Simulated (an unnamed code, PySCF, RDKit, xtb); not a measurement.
**C2H8CdN2: ranking a sample of isomers**

Which of a sample of isomers of C2H8CdN2 is the most stable in the gas at 298.15 K, and what are its properties? The sample is small against all isomers, and the most stable one of this formula need not be in it. One structure proposed beforehand is put among the starts (marked given), to see whether the search confirms or beats it.

The funnel: GFN2-xTB relaxations, single points with a density functional, relaxations at PBE0-D4/def2-SVP, harmonic vibrations (at GFN2-xTB), and a last energy at a higher level. All values are calculated.

1 further run of the same task is left out (set aside as unsound or not needed).

### 1 Drawing up candidates

Isomers were drawn by moving bonds and hydrogen atoms under normal valences; this is a sample, not all of them. O–O, O–halogen and N–halogen bonds and N–N–N chains are not drawn. That gives 1 candidate.

```csv
label,SMILES,spin
c049,C[N](C)[Cd][NH2],singlet
```

Candidates are built by distance geometry, with a force field where one applies, in up to four conformers (letters a to d). 6 more come from a given structure, shaken or with two atoms exchanged.

### 2 Search with GFN2-xTB

All 10 starts are relaxed the same way. One of them, c742 (given structure with two atoms exchanged), in full:

start.xyz reads:

```xyz
13
c742
C     -1.104680    -0.869120    -0.936920
C      0.042590     2.432940     0.820710
Cd     0.696160     1.381660    -0.877020
N      0.334580    -0.713230    -0.895560
N      0.830020    -1.189020     0.378330
H     -1.625920    -0.319800    -0.125400
H     -1.356410    -1.931730    -0.825960
H     -1.481380    -0.527770    -1.906680
H      0.375230    -0.665300     1.245910
H      1.919850    -1.075700     0.414660
H      0.594080    -2.255420     0.483620
H      0.757410     2.289010     1.539080
H      0.018490     3.443470     0.685230
```

Launch:

```console
$ xtb start.xyz --gfn 2 --opt --uhf 2
```

Standard output (excerpt; [...] marks lines left out):

```text
* xtb version 6.7.1
[...]
          :  # basis functions                  28          :
[...]
          :  # electrons                        28          :
[...]
          :  Hamiltonian                  GFN2-xTB          :
[...]
          :  net charge                          0          :
          :  unpaired electrons                  2          :
[...]
   *** convergence criteria satisfied after 16 iterations ***
[...]
   *** GEOMETRY OPTIMIZATION CONVERGED AFTER 71 ITERATIONS ***
[...]
   *** convergence criteria satisfied after 3 iterations ***
[...]
         ::                     SUMMARY                     ::
         :::::::::::::::::::::::::::::::::::::::::::::::::::::
         :: total energy             -14.622255186072 Eh    ::
         :: gradient norm              0.000477056365 Eh/a0 ::
         :: HOMO-LUMO gap              5.804535685233 eV    ::
         ::.................................................::
         :: SCC energy               -14.781586391062 Eh    ::
         :: -> isotropic ES            0.027643565464 Eh    ::
         :: -> anisotropic ES          0.005746020916 Eh    ::
         :: -> anisotropic XC          0.015489731167 Eh    ::
         :: -> dispersion             -0.008500990631 Eh    ::
         :: repulsion energy           0.159331204989 Eh    ::
         :: add. restraining           0.000000000000 Eh    ::
         :: total charge              -0.000000000000 e     ::
         :::::::::::::::::::::::::::::::::::::::::::::::::::::
[...]
        15        1.0000           -0.2433706              -6.6225 (HOMO)
        16                         -0.0300579              -0.8179 (LUMO)
[...]
     #   Z          covCN         q      C6AA      α(0)
     1   6          3.698    -0.026    21.204     6.586
     2   6          3.285    -0.212    31.786     9.061
     3  48          0.754     0.147   448.303    49.421
     4   7          2.128    -0.215    26.297     7.609
     5   7          2.721    -0.167    24.616     7.369
     6   1          0.923     0.058     2.225     2.333
     7   1          0.923     0.028     2.611     2.527
     8   1          0.925     0.053     2.281     2.362
     9   1          0.925     0.004     2.985     2.702
    10   1          0.860     0.169     1.281     1.773
    11   1          0.860     0.153     1.383     1.842
    12   1          0.925     0.004     2.992     2.705
    13   1          0.925     0.004     2.984     2.701
[...]
     #   Z sym  total        # sym  WBO       # sym  WBO       # sym  WBO
 ---------------------------------------------------------------------------
     1   6      3.990 --     4      1.067     8      0.972     7      0.956
                             6      0.942
     2   6      3.586 --    12      0.972    13      0.964     9      0.963
                             3      0.584
     3  48      1.125 --     2      0.584     4      0.298
     4   7      2.754 --     5      1.262     1      1.067     3      0.298
     5   7      3.320 --     4      1.262    10      0.945    11      0.943
     6   1      0.996 --     1      0.942
     7   1      0.998 --     1      0.956
     8   1      0.997 --     1      0.972
     9   1      1.000 --     2      0.963
    10   1      0.971 --     5      0.945
    11   1      0.977 --     5      0.943
[...]
molecular dipole:
                 x           y           z       tot (Debye)
 q only:        0.323      -0.972      -0.303
   full:        0.147      -1.211      -0.068       3.106
molecular quadrupole (traceless):
[...]
          | TOTAL ENERGY              -14.622255186072 Eh   |
          | GRADIENT NORM               0.000477056365 Eh/α |
          | HOMO-LUMO GAP               5.804535685233 eV   |
           -------------------------------------------------
[...]
```

### 3 What the search left

10 of the 10 relaxations converged; 6 ended on a minimum already found. 4 distinct structures remain:

```csv
label,start,SMILES after,spin,energy (kcal/mol),note
c049a,given,C[N](C)[Cd][NH2],singlet,0.0,
c024,altered,[CH3][Cd][N]([CH3])[NH2] ‡,singlet,18.2,
c364,altered,[CH3][N][C]([NH2])[CdH3] ‡,triplet,52.8,
c742,altered,[CH3].[CH3][N][NH2].[Cd] ‡,triplet,57.6,loosely bound
```

‡ marks the bonded skeleton alone, with all bonds drawn single: no Lewis structure was assigned that passes a check against the bond lengths.

GFN2-xTB has no spin polarisation, so it can't rank spin states and is rough for open shells.

### 4 Single points on the low minima

A choice of the minima (the low ones first, few conformers of a pattern, up to a cap) and the lowest that fell apart get a single point at r2SCAN-D4/def2-SVP on the tight-binding geometry, and one at HF/STO-3G for comparison. The lowest singlets are also tried as triplets at the same geometry (label ending in t). The first, c049a:

input.yaml reads:

```yaml
crystal:
  periodic: [false, false, false]
  atoms:
    - {symbol: C, position_ang: [-1.104680, -0.869120, -0.936920]}
    - {symbol: C, position_ang: [0.830020, -1.189020, 0.378330]}
    - {symbol: Cd, position_ang: [0.696160, 1.381660, -0.877020]}
    - {symbol: N, position_ang: [0.334580, -0.713230, -0.895560]}
    - {symbol: "N", position_ang: [0.042590, 2.432940, 0.820710]}
    - {symbol: H, position_ang: [-1.625920, -0.319800, -0.125400]}
    - {symbol: H, position_ang: [-1.356410, -1.931730, -0.825960]}
    - {symbol: H, position_ang: [-1.481380, -0.527770, -1.906680]}
    - {symbol: H, position_ang: [0.375230, -0.665300, 1.245910]}
    - {symbol: H, position_ang: [1.919850, -1.075700, 0.414660]}
    - {symbol: H, position_ang: [0.594080, -2.255420, 0.483620]}
    - {symbol: H, position_ang: [0.757410, 2.289010, 1.539080]}
    - {symbol: H, position_ang: [0.018490, 3.443470, 0.685230]}
basis:
  gaussian:
    orbitals: def2-SVP
total_charge: 0
hamiltonian:
  xc: r2scan
  dispersion: d4
scf:
  lower_state_search: off
output:
  orbitals: {seedname: orbitals}
```

Launch:

```console
$ dft run input.yaml --threads 2 --pin off --max-ram 6090MiB --events-out events.jsonl --progress --plain --runs-dir runs
```

Standard output (excerpt; [...] marks lines left out):

```text
Warning: RAYON_NUM_THREADS=2 ignored (pool sized by the plan → 2); use --threads N
Functional definition: r2SCAN
  name "r2SCAN"
[...]
1432 factors; their error is unknown
[...]
mean field -9741.19334017 eV, -357.9822524332 hartree, gradient 4.1e-6 eV, S^2 0.000000; 0 other end points of the search recorded, 0 dependent functions left out
reference -9741.19335394 eV, -357.9822529393 hartree; 27, 27 occupied and 100, 100 virtual orbitals, 1432 factors
Total energy: -9741.26361859 eV, -357.9848351176 hartree
Checks for a lower state left out: stability, starts, cluster_reference, orbital_swaps, neighbouring_geometries, increment
```

Run time: 2.9 s. Hardware: 2 threads of Arm Neoverse V2, shared host; peak memory 0.16 GiB.

Relative energies in kcal/mol, each column from its lowest structure that stays in one piece:

```csv
label,SMILES,spin,GFN2-xTB,HF/STO-3G,r2SCAN-D4/def2-SVP
c049a,C[N](C)[Cd][NH2],singlet,0.0,0.0,0.0
c024,[CH3][Cd][N]([CH3])[NH2] ‡,singlet,18.2,18.4,20.7
c049at,C[N](C)[Cd][NH2],triplet,–,–,27.1
c742,[CH3].[CH3][N][NH2].[Cd] ‡,triplet,57.6,68.9,29.1
c024t,[CH3][Cd][N]([CH3])[NH2] ‡,triplet,–,–,43.0
c364,[CH3][N][C]([NH2])[CdH3] ‡,triplet,52.8,151.5,91.9
```

‡ marks the bonded skeleton alone, with all bonds drawn single: no Lewis structure was assigned that passes a check against the bond lengths.

### 5 Third filter: density-functional geometries

3 candidates are relaxed at PBE0-D4/def2-SVP (chosen among the lowest in one piece, with other spins of them). The first, c049a:

Changes to input.yaml since step 4:

```diff
@@ -6,3 +6,3 @@
     - {symbol: Cd, position_ang: [0.696160, 1.381660, -0.877020]}
-    - {symbol: N, position_ang: [0.334580, -0.713230, -0.895560]}
+    - {symbol: "N", position_ang: [0.334580, -0.713230, -0.895560]}
     - {symbol: "N", position_ang: [0.042590, 2.432940, 0.820710]}
@@ -19,5 +19,6 @@
     orbitals: def2-SVP
-total_charge: 0
+relax:
+  f_tol: 0.006
 hamiltonian:
-  xc: r2scan
+  xc: {name: PBE0}
   dispersion: d4
@@ -25,3 +26 @@
   lower_state_search: off
-output:
-  orbitals: {seedname: orbitals}
```

Launch:

```console
$ dft run input.yaml --threads 2 --pin off --max-ram 6090MiB --events-out events.jsonl --progress --plain --runs-dir runs
```

Standard output (excerpt; [...] marks lines left out):

```text
Warning: RAYON_NUM_THREADS=2 ignored (pool sized by the plan → 2); use --threads N
[...]
Functional definition: PBE0
  name "PBE0"
[...]
1433 factors; integrals over basis functions are off by at most 3.3e-4 eV
[...]
mean field -9736.36423902 eV, -357.8047862394 hartree, gradient 2.8e-6 eV, S^2 0.000000; 0 other end points of the search recorded, 0 dependent functions left out
[...]
reference -9736.36427222 eV, -357.8047874594 hartree; 27, 27 occupied and 100, 100 virtual orbitals, 1433 factors
relax step   1: F+E_penalty+E_count = -9736.59790022 eV  Δ(F+E_penalty+E_count) = +0.000e0 eV  max|allowed force component| = 9.393e-1 eV/Å  Δτ_max = 0.0000 Å  (19 SCF iters, accepted)
[...]
relax step   5: F+E_penalty+E_count = -9737.40216326 eV  Δ(F+E_penalty+E_count) = -1.523e-1 eV  max|allowed force component| = 3.055e-1 eV/Å  Δτ_max = 0.2000 Å  (20 SCF iters, accepted)
[...]
Atom 4 at     0.356625     3.382431     0.473175 Å, force     0.000846    -0.000496     0.001393 eV/Å
Atom 5 at    -1.884483    -1.610427    -0.137623 Å, force     0.001060     0.000783    -0.001299 eV/Å
Atom 6 at    -0.972460    -1.737110    -1.659639 Å, force     0.000289     0.001925     0.002139 eV/Å
Atom 7 at    -1.834853    -0.234729    -1.266240 Å, force     0.000779    -0.001513     0.000623 eV/Å
Atom 8 at     0.279316    -2.163898     1.138531 Å, force     0.001215     0.000929    -0.001672 eV/Å
Atom 9 at     1.698746    -1.138929     0.816276 Å, force    -0.001780    -0.001446    -0.000855 eV/Å
Atom 10 at     1.123735    -2.274447    -0.423132 Å, force    -0.001191     0.002240     0.001719 eV/Å
Atom 11 at     0.318186     3.687698     1.443618 Å, force    -0.000371     0.000510    -0.000139 eV/Å
Atom 12 at     1.188215     3.804387     0.064295 Å, force    -0.000638    -0.000859    -0.000053 eV/Å
Dipole moment:     0.181614     0.049891     0.156211 e Å
Checks for a lower state left out: stability, starts, cluster_reference, orbital_swaps, neighbouring_geometries, increment
```

It took 54 s on 2 threads of Arm Neoverse V2, shared host; peak memory 0.28 GiB.

Energy change by step (eV): 0.0000, -0.2815, -0.4830, -0.6520, -0.8043, -0.9208, -1.0258, -1.1002, -1.1399, -1.1632, -1.1721, -1.1931, -1.2067, -1.2085, -1.2088, -1.2090, -1.2091, -1.2091, -1.2091.

After the run. Bond lengths: C1–N4 1.435 Å, C2–N4 1.434 Å, Cd3–N4 1.994 Å, Cd3–N5 1.996 Å, C1–H6 1.114 Å, C1–H7 1.112 Å, C1–H8 1.102 Å, C2–H9 1.114 Å, C2–H10 1.102 Å, C2–H11 1.112 Å, N5–H12 1.018 Å, N5–H13 1.018 Å. Some angles: C1–N4–C2 113.0°, C1–N4–Cd3 122.9°, C2–N4–Cd3 123.0°, N4–Cd3–N5 174.6°, N4–C1–H6 113.2°, N4–C1–H7 111.8°, N4–C1–H8 111.7°, N4–C2–H9 113.3°, N4–C2–H10 111.6°, N4–C2–H11 111.8°.

### 6 The relaxed candidates

```csv
label,spin,r2SCAN-D4/def2-SVP (kcal/mol),"PBE0-D4/def2-SVP, relaxed (kcal/mol)",time,note
c049a,singlet,0.0,0.0,54 s,
c024,singlet,20.7,17.3,57 s,
c049at,triplet,27.1,40.6,2 min,rearranged to [CH3][N][CH3].[NH2][Cd] ‡
```

‡ marks the bonded skeleton alone, with all bonds drawn single: no Lewis structure was assigned that passes a check against the bond lengths.

c049a: Bond lengths: C1–N4 1.435 Å, C2–N4 1.434 Å, Cd3–N4 1.994 Å, Cd3–N5 1.996 Å, C1–H6 1.114 Å, C1–H7 1.112 Å, C1–H8 1.102 Å, C2–H9 1.114 Å, C2–H10 1.102 Å, C2–H11 1.112 Å, N5–H12 1.018 Å, N5–H13 1.018 Å. Some angles: C1–N4–C2 113.0°, C1–N4–Cd3 122.9°, C2–N4–Cd3 123.0°, N4–Cd3–N5 174.6°, N4–C1–H6 113.2°, N4–C1–H7 111.8°, N4–C1–H8 111.7°, N4–C2–H9 113.3°, N4–C2–H10 111.6°, N4–C2–H11 111.8°.

c024: Bond lengths: C2–Cd3 2.094 Å, C1–N4 1.427 Å, Cd3–N4 2.009 Å, N4–N5 1.399 Å, C1–H6 1.114 Å, C1–H7 1.114 Å, C1–H8 1.102 Å, C2–H9 1.100 Å, N5–H10 1.027 Å, N5–H11 1.027 Å, C2–H12 1.100 Å, C2–H13 1.100 Å. Some angles: C2–Cd3–N4 177.8°, C1–N4–Cd3 133.2°, C1–N4–N5 115.5°, Cd3–N4–N5 111.2°, Cd3–C2–H9 110.4°, Cd3–C2–H12 110.8°, Cd3–C2–H13 110.3°, N4–C1–H6 112.8°, N4–C1–H7 112.8°, N4–C1–H8 110.4°.

c049at: Bond lengths: C1–N4 1.425 Å, C2–N4 1.425 Å, Cd3–N4 2.493 Å, Cd3–N5 2.186 Å, C1–H6 1.111 Å, C1–H7 1.106 Å, C1–H8 1.101 Å, C2–H9 1.111 Å, C2–H10 1.101 Å, C2–H11 1.106 Å, N5–H12 1.027 Å, N5–H13 1.027 Å. Some angles: C1–N4–C2 113.6°, C1–N4–Cd3 112.1°, C2–N4–Cd3 111.8°, N4–Cd3–N5 79.5°, N4–C1–H6 107.4°, N4–C1–H7 112.8°, N4–C1–H8 111.1°, N4–C2–H9 107.1°, N4–C2–H10 111.1°, N4–C2–H11 112.9°.

### 7 Harmonic analysis of the finalists

The lowest few in one piece go on as finalists. In this search the thermal terms come from GFN2-xTB at its own nearest minimum. The first, c049a:

start.xyz reads:

```xyz
13
c049a
C     -1.223583    -1.040978    -0.829646
C      0.788131    -1.555929     0.356461
Cd     0.208293     1.408490     0.216196
N     -0.045848    -0.526570    -0.192272
N      0.356625     3.382431     0.473175
H     -1.884483    -1.610427    -0.137623
H     -0.972460    -1.737110    -1.659639
H     -1.834853    -0.234729    -1.266240
H      0.279316    -2.163898     1.138531
H      1.698746    -1.138929     0.816276
H      1.123735    -2.274447    -0.423132
H      0.318186     3.687698     1.443618
H      1.188215     3.804387     0.064295
```

Launch:

```console
$ xtb start.xyz --gfn 2 --ohess tight
```

Standard output (excerpt; [...] marks lines left out):

```text
* xtb version 6.7.1
[...]
          :  # basis functions                  28          :
[...]
          :  # electrons                        28          :
[...]
          :  Hamiltonian                  GFN2-xTB          :
[...]
          :  net charge                          0          :
          :  unpaired electrons                  0          :
[...]
   *** convergence criteria satisfied after 12 iterations ***
[...]
   *** GEOMETRY OPTIMIZATION CONVERGED AFTER 81 ITERATIONS ***
[...]
   *** convergence criteria satisfied after 3 iterations ***
[...]
         ::                     SUMMARY                     ::
         :::::::::::::::::::::::::::::::::::::::::::::::::::::
         :: total energy             -14.714072853281 Eh    ::
         :: gradient norm              0.000210008503 Eh/a0 ::
         :: HOMO-LUMO gap              2.068443423918 eV    ::
         ::.................................................::
         :: SCC energy               -14.867952449990 Eh    ::
         :: -> isotropic ES            0.067619944609 Eh    ::
         :: -> anisotropic ES          0.005852070252 Eh    ::
         :: -> anisotropic XC          0.014013029765 Eh    ::
         :: -> dispersion             -0.007474141833 Eh    ::
         :: repulsion energy           0.153879596709 Eh    ::
         :: add. restraining           0.000000000000 Eh    ::
         :: total charge               0.000000000000 e     ::
         :::::::::::::::::::::::::::::::::::::::::::::::::::::
[...]
        14        2.0000           -0.3258062              -8.8656 (HOMO)
        15                         -0.2497926              -6.7972 (LUMO)
[...]
molecular dipole:
                 x           y           z       tot (Debye)
 q only:        0.287       0.129      -0.262
   full:        0.498       0.746      -0.308       2.410
molecular quadrupole (traceless):
[...]
          | TOTAL ENERGY              -14.714072853285 Eh   |
          | TOTAL ENTHALPY            -14.604082114694 Eh   |
          | TOTAL FREE ENERGY         -14.648012948133 Eh   |
          | GRADIENT NORM               0.000209807603 Eh/α |
[...]
```

### 8 Thermal terms of the finalists

As xtb prints them, at 298.15 K, with its own treatment of low modes:

```csv
label,SMILES,spin,lowest mode (cm⁻¹),zero-point (kcal/mol),G − E (kcal/mol)
c049a,C[N](C)[Cd][NH2],singlet,40,62.9,41.5
c024,[CH3][Cd][N]([CH3])[NH2] ‡,singlet,20,62.6,40.7
c049at,[CH3][N][CH3].[NH2][Cd] ‡,triplet,70,61.9,40.3
```

‡ marks the bonded skeleton alone, with all bonds drawn single: no Lewis structure was assigned that passes a check against the bond lengths.

### 9 Energies at the top level

Single points at CCSD(T)/def2-SVP + MP2/def2-TZVPP - MP2/def2-SVP on the refined geometries decide the order.

c049a, CCSD(T)/def2-SVP:

input.yaml reads:

```yaml
crystal:
  periodic: [false, false, false]
  atoms:
    - symbol: C
      position_ang: [-1.223583, -1.040978, -0.829646]
    - symbol: C
      position_ang: [0.788131, -1.555929, 0.356461]
    - symbol: Cd
      position_ang: [0.208293, 1.408490, 0.216196]
    - symbol: "N"
      position_ang: [-0.045848, -0.526570, -0.192272]
    - symbol: "N"
      position_ang: [0.356625, 3.382431, 0.473175]
    - symbol: H
      position_ang: [-1.884483, -1.610427, -0.137623]
    - symbol: H
      position_ang: [-0.972460, -1.737110, -1.659639]
    - symbol: H
      position_ang: [-1.834853, -0.234729, -1.266240]
    - symbol: H
      position_ang: [0.279316, -2.163898, 1.138531]
    - symbol: H
      position_ang: [1.698746, -1.138929, 0.816276]
    - symbol: H
      position_ang: [1.123735, -2.274447, -0.423132]
    - symbol: H
      position_ang: [0.318186, 3.687698, 1.443618]
    - symbol: H
      position_ang: [1.188215, 3.804387, 0.064295]
basis:
  gaussian:
    orbitals: def2-SVP
correlation:
  method: ccsd_t
  frozen_orbitals: {Cd: 0, C: 1, "N": 1, H: 0}
```

Launch:

```console
$ dft run input.yaml --threads 2 --pin off --max-ram 6090MiB --events-out events.jsonl --progress --plain --runs-dir runs
```

Standard output (excerpt; [...] marks lines left out):

```text
Warning: RAYON_NUM_THREADS=2 ignored (pool sized by the plan → 2); use --threads N
Functional definition: HF
  name "HF"
[...]
1325 factors; integrals over basis functions are off by at most 1.3e-3 eV
[...]
mean field -9685.34232062 eV, -355.9297653221 hartree, gradient 2.1e-6 eV, S^2 0.000000; 0 other end points of the search recorded, 0 dependent functions left out
4 core orbitals not correlated: weight in the atoms' cores, before any rotation towards them, 1.000 or more for the frozen orbitals, at most 0.000 for the correlated occupied ones
reference -9685.34232062 eV, -355.9297653221 hartree; 23, 23 occupied and 100, 100 virtual orbitals, 1325 factors
second order -27.83435254 eV of doubles, -0.00000000 eV of singles
cycle   1  -27.78519633 eV  change    4.9e-2 eV  update   1.3e-1
[...]
cycle  10  -28.63040231 eV  change   -1.8e-5 eV  update   3.9e-5
perturbative correction -0.81466394 eV, -0.0299383477 hartree
Total energy: -9714.78738687 eV, -357.0118515482 hartree
```

It took 44 s on 2 threads of Arm Neoverse V2, shared host; peak memory 1 GiB.

### 10 c049a at MP2/def2-TZVPP

Changes to input.yaml since step 9:

```diff
@@ -9,3 +9,3 @@
       position_ang: [0.208293, 1.408490, 0.216196]
-    - symbol: "N"
+    - symbol: N
       position_ang: [-0.045848, -0.526570, -0.192272]
@@ -30,6 +30,3 @@
 basis:
-  gaussian:
-    orbitals: def2-SVP
-correlation:
-  method: ccsd_t
-  frozen_orbitals: {Cd: 0, C: 1, "N": 1, H: 0}
+  gaussian: {orbitals: def2-TZVPP}
+correlation: {method: mp2, frozen_orbitals: {Cd: 0, C: 1, "N": 1, H: 0}}
```

Launch:

```console
$ dft run input.yaml --threads 2 --pin off --max-ram 6090MiB --events-out events.jsonl --progress --plain --runs-dir runs
```

Standard output:

```text
Warning: RAYON_NUM_THREADS=2 ignored (pool sized by the plan → 2); use --threads N
[... 2 set-up lines as earlier in the session ...]
  exchange = exact_x
  correlation = 0
1775 factors; integrals over basis functions are off by at most 8.4e-4 eV
mean field evaluation 1: about -9686.1705 eV, gradient 5.0e1 eV
mean field evaluation 2: about -9686.6020 eV, gradient 5.1e1 eV
mean field evaluation 4: about -9692.2326 eV, gradient 4.8e0 eV
mean field evaluation 8: about -9692.3141 eV, gradient 3.9e-1 eV
mean field evaluation 16: about -9692.3148 eV, gradient 1.9e-6 eV
mean field -9692.31478991 eV, -356.1859988422 hartree, gradient 1.9e-6 eV, S^2 0.000000; 0 other end points of the search recorded, 0 dependent functions left out
4 core orbitals not correlated: weight in the atoms' cores, before any rotation towards them, 1.000 or more for the frozen orbitals, at most 0.000 for the correlated occupied ones
reference -9692.31478991 eV, -356.1859988422 hartree; 23, 23 occupied and 265, 265 virtual orbitals, 1775 factors
second order -41.29091908 eV of doubles, -0.00000000 eV of singles
Total energy: -9733.60570899 eV, -357.7034121303 hartree
```

Run time: 8.1 s. Hardware: 2 threads of Arm Neoverse V2, shared host; peak memory 0.79 GiB.

(Part 1 of 2 ends here.)
